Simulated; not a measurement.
# SiN₂H₈: search for a transition state

Wanted: the transition state of a four-centre ligand exchange (form Si1–N7, H2–H6 and break Si1–H2, H6–N7). The guess is relaxed with those distances held, a saddle search follows, and vibrations and two downhill relaxations check it.

Method: PBE0-D4, def2-SVP first, then def2-TZVP; program: unnamed code, Gaussian basis.

152 further runs of the same task are left out: 152 set aside as unsound or not needed.

## Step 1: The system as given

The guess: 11 atoms, charge 0, spin multiplicity 1.

Atoms are counted from 1 here; the program's logs count them from 0.

Bond lengths: Si1–H3 1.468 Å, Si1–H4 1.446 Å, Si1–N5 1.710 Å, Si1–N7 1.853 Å, N5–H8 1.008 Å, N5–H9 1.013 Å, H6–N7 1.092 Å, N7–H10 1.012 Å, N7–H11 1.013 Å. Angles: H3–Si1–H4 110.1°, H3–Si1–N5 104.9°, H3–Si1–N7 102.5°, H4–Si1–N5 128.6°, H4–Si1–N7 106.7°, N5–Si1–N7 100.9°, Si1–N5–H8 118.4°, Si1–N5–H9 112.6°, H8–N5–H9 109.8°, Si1–N7–H6 90.9°, Si1–N7–H10 116.9°, Si1–N7–H11 114.8°, H6–N7–H10 111.9°, H6–N7–H11 110.8°, H10–N7–H11 110.1°.

Geometry (Å):

```
Si   -0.59120   -0.57810    0.11290
H    -0.25750    1.89810    0.60350
H    -0.67310   -1.90950   -0.49910
H    -1.91830   -0.03980    0.31340
N     0.69570   -0.68900    1.23320
H     0.12140    1.33190   -0.61550
N     0.19540    0.43060   -1.22760
H     0.63360   -1.37680    1.96700
H     0.94780    0.20960    1.62580
H    -0.31790    0.51960   -2.09550
H     1.16420    0.20330   -1.41800
```

Distances that are to change: Si1–N7 1.85 Å, H2–H6 1.40 Å, Si1–H2 2.55 Å, H6–N7 1.09 Å.

## Step 2: Relaxing the guess with the reacting distances held

File hold/in.yaml:

```yaml
crystal:
  periodic: [false, false, false]
  atoms:
    - {symbol: Si, position_ang: [-0.591200, -0.578100, 0.112900]}
    - {symbol: H, position_ang: [-0.257500, 1.898100, 0.603500]}
    - {symbol: H, position_ang: [-0.673100, -1.909500, -0.499100]}
    - {symbol: H, position_ang: [-1.918300, -0.039800, 0.313400]}
    - {symbol: N, position_ang: [0.695700, -0.689000, 1.233200]}
    - {symbol: H, position_ang: [0.121400, 1.331900, -0.615500]}
    - {symbol: N, position_ang: [0.195400, 0.430600, -1.227600]}
    - {symbol: H, position_ang: [0.633600, -1.376800, 1.967000]}
    - {symbol: H, position_ang: [0.947800, 0.209600, 1.625800]}
    - {symbol: H, position_ang: [-0.317900, 0.519600, -2.095500]}
    - {symbol: H, position_ang: [1.164200, 0.203300, -1.418000]}
basis:
  gaussian: {orbitals: def2-SVP}
hamiltonian: {xc: pbe0, dispersion: d4}
relax: {f_tol: 0.04, max_steps: 150, escape_saddle: false, constraints: [{distance: [0, 6]}, {distance: [1, 5]}, {distance: [0, 1]}, {distance: [5, 6]}]}
```

Run with:

```console
> dft run in.yaml --threads 4 --pin off --events-out ev --progress --plain --max-ram 9574MiB
```

Further steps of the session: Force constants to start from; Saddle search in the small basis; Saddle search in triple zeta; Vibrations at the point found; Relaxing after a step of 0.30 Å one way along the mode; Relaxing after a step of 0.30 Å the other way along the mode.

Q: Predict the outcome of this session. Wanted: imaginary mode; barrier from the start side; barrier from the end side; energy of the step; pairs that change; zero-point energy at the saddle.

As calculated:

| quantity | value |
| --- | --- |
| imaginary mode | 1328i cm⁻¹ |
| barrier from the start side | 1.458 eV |
| barrier from the end side | 1.799 eV |
| energy of the step | -0.340 eV |
| pairs that change | Si1–N7 formed, H2–H6 formed, Si1–H2 broken, H6–N7 broken |
| zero-point energy at the saddle | 2.303 eV |

What this shows: One imaginary mode, 1328i cm⁻¹, makes this a first-order saddle. Going downhill both ways gives the intended start and end. At PBE0-D4/def2-TZVP the electronic barrier is 1.458 eV, about 57 kT at 298 K, and the step runs 0.340 eV downhill. The barrier is thin enough for tunnelling; the leading (Wigner) term alone is a factor of 2.7 at 298 K. The ends are the nearest minima, not always the lowest complexes.

Time and hardware: 160 of the runs behind this (inputs of 2 to 11 atoms) took 0.1 to 63 s of wall time each (median 1.4 s), on 4 threads of Arm Neoverse V1. For example: PBE0-D4/def2-SVP (5 runs, 11 atoms), 0.55 to 39 s each; PBE0-D4/def2-TZVPP (7 runs, 2 to 11 atoms), 0.1 to 1.7 s each; PBE0-D4/def2-TZVP relaxation (4 runs, 2 to 9 atoms), 0.15 to 8 s each; PBE0-D4/def2-TZVP (2 runs, 11 atoms), 32 to 34 s each; PBE0-D4/def2-TZVP vibrational analysis (7 runs, 2 to 11 atoms), 0.2 to 63 s each. This isn't a like-for-like benchmark. The hosts were shared with other jobs. The program was a development build.
